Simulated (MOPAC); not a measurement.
**MNDO run of SiNH3ClF (SMILES N[SiH](F)Cl)**

Aim: a structure relaxation of SiNH3ClF. 

The calculation is run with MOPAC 23.2.5.

5 further runs of the same task are left out: 5 set aside as unsound or not needed.

## Step 1: The system as given

SiNH3ClF has 7 atoms, charge 0, and is taken as a singlet. As SMILES, `N[SiH](F)Cl`. All atoms were displaced at random from a relaxed shape. The run starts from this shape.

Bond lengths: N1–Si2 1.692 Å, Si2–F3 1.574 Å, Si2–Cl4 2.044 Å, N1–H5 1.025 Å, N1–H6 1.004 Å, Si2–H7 1.477 Å. Angles: N1–Si2–F3 114.7°, N1–Si2–Cl4 107.9°, F3–Si2–Cl4 105.3°, N1–Si2–H7 109.5°, F3–Si2–H7 107.0°, Cl4–Si2–H7 112.5°, Si2–N1–H5 122.8°, Si2–N1–H6 122.2°, H5–N1–H6 111.9°.

## Step 2: A structure relaxation at MNDO

File mol.mop:

```
MNDO BONDS GNORM=0.01 DISP PRECISE EF CYCLES=300 THREADS=1 AUX(PRECISION=6)
ClFH3NSi optimise
N[SiH](F)Cl
N     -0.711194    -0.743373    -0.307462
Si     0.510578     0.340178     0.134241
F      0.746809     0.467679     1.685146
Cl    -0.052727     2.205390    -0.482270
H     -1.704481    -0.492546    -0.298845
H     -0.576763    -1.738276    -0.288280
H      1.790951    -0.088954    -0.463446
```

The run is started by

```console
mopac mol.mop
```

mol.out:

```text
MOPAC v23.2.5
MNDO CALCULATION RESULTS
[...]
 *  GNORM      - EXIT WHEN GRADIENT NORM DROPS BELOW 0.010
[...]
           Empirical Formula: H3 N Si F Cl  =     7 atoms
      MOLECULAR POINT GROUP   :   C1
[...]
 CYCLE:     1 TIME:   0.008 TIME LEFT:  2.00D  GRAD.:   103.224 HEAT: -150.8064
[...]
 CYCLE:    55 TIME:   0.008 TIME LEFT:  2.00D  GRAD.:     0.006 HEAT: -158.5902
[...]
     SCF FIELD WAS ACHIEVED
[...]
                              SUM =       -158.59021 KCAL/MOL = FINAL HEAT OF FORMATION
          TOTAL ENERGY            =      -1176.25774 EV
          ELECTRONIC ENERGY       =      -2668.80521 EV
          CORE-CORE REPULSION     =       1492.54747 EV
          COSMO AREA              =        112.82 SQUARE ANGSTROMS
          COSMO VOLUME            =        100.85 CUBIC ANGSTROMS
          GRADIENT NORM           =          0.00623          =       0.00235 PER ATOM
          IONIZATION POTENTIAL    =         10.984531 EV
          HOMO LUMO ENERGIES (EV) =        -10.985  0.265
          NO. OF FILLED LEVELS    =         13
          MOLECULAR WEIGHT        =         99.5673         POINT GROUP:  C1
[...]
                             CARTESIAN COORDINATES
   1    N       -0.683776353    -0.781594969    -0.193062228
   2   Si        0.546957223     0.326316908     0.156538745
   3    F        0.627249786     0.430752422     1.737676798
   4   Cl       -0.007397197     2.235580297    -0.603968133
   5    H       -1.410578182    -1.034084213     0.428604092
   6    H       -0.880696496    -1.108238952    -1.104961913
   7    H        1.756968729     0.019468592    -0.424676630
           Empirical Formula: H3 N Si F Cl  =     7 atoms
      MOLECULAR POINT GROUP   :   C1
[...]
              NET ATOMIC CHARGES AND DIPOLE CONTRIBUTIONS
  ATOM NO.   TYPE          CHARGE      No. of ELECS.   s-Pop       p-Pop
    1          N          -0.726717        5.7267     1.52100     4.20571
    2         Si           1.708997        2.2910     0.91748     1.37352
    3          F          -0.498218        7.4982     1.86420     5.63402
    4         Cl          -0.530943        7.5309     1.98728     5.54366
    5          H           0.161307        0.8387     0.83869
    6          H           0.159329        0.8407     0.84067
    7          H          -0.273755        1.2738     1.27376
 DIPOLE           X         Y         Z       TOTAL
 POINT-CHG.     1.317    -3.000    -0.614     3.334
 HYBRID        -0.846    -0.302     0.047     0.900
 SUM            0.471    -3.302    -0.567     3.384
[...]
 * JOB ENDED NORMALLY *
[...]
```

Wall time 0.12 s (1 thread of Arm Neoverse N1, shared host).

Step by step:

```
step  energy from the first frame kept (eV)  largest force (eV/Å)
   0                                 0.0000                2.9385
   3                                -0.2107                0.8566
   6                                -0.2368                0.2806
   9                                -0.2449                0.0885
  12                                -0.2478                0.0894
  15                                -0.2558                0.2886
  18                                -0.2734                0.2487
  21                                -0.2866                0.4331
  24                                -0.3012                0.2096
  27                                -0.3145                0.1055
  30                                -0.3254                0.1975
  33                                -0.3341                0.0809
  36                                -0.3372                0.1030
  39                                -0.3374                0.0286
  42                                -0.3375                0.0096
  45                                -0.3375                0.0032
  48                                -0.3375                0.0069
  51                                -0.3375                0.0029
  54                                -0.3375                0.0002
```

After the run. Bond lengths: N1–Si2 1.692 Å, Si2–F3 1.587 Å, Si2–Cl4 2.129 Å, N1–H5 0.989 Å, N1–H6 0.988 Å, Si2–H7 1.377 Å. Angles: N1–Si2–F3 106.6°, N1–Si2–Cl4 108.9°, F3–Si2–Cl4 108.1°, N1–Si2–H7 114.0°, F3–Si2–H7 113.0°, Cl4–Si2–H7 106.1°, Si2–N1–H5 124.9°, Si2–N1–H6 123.5°, H5–N1–H6 110.4°.

## Step 3: Summary of results

At MNDO:

| quantity | value |
| --- | --- |
| total energy at the end | -43.22667 Eh |
| dipole moment | 3.38 D |
| HOMO energy | -10.98 eV |
| LUMO energy | 0.27 eV |
| HOMO–LUMO gap | 11.25 eV |
| heat of formation | -158.6 kcal/mol |

**Reading.** At the final geometry: Bond lengths: N1–Si2 1.692 Å, Si2–F3 1.587 Å, Si2–Cl4 2.129 Å, N1–H5 0.989 Å, N1–H6 0.988 Å, Si2–H7 1.377 Å. Angles: N1–Si2–F3 106.6°, N1–Si2–Cl4 108.9°, F3–Si2–Cl4 108.1°, N1–Si2–H7 114.0°, F3–Si2–H7 113.0°, Cl4–Si2–H7 106.1°, Si2–N1–H5 124.9°, Si2–N1–H6 123.5°, H5–N1–H6 110.4°. The optimisation took 54 steps and changed the energy by -0.338 eV.
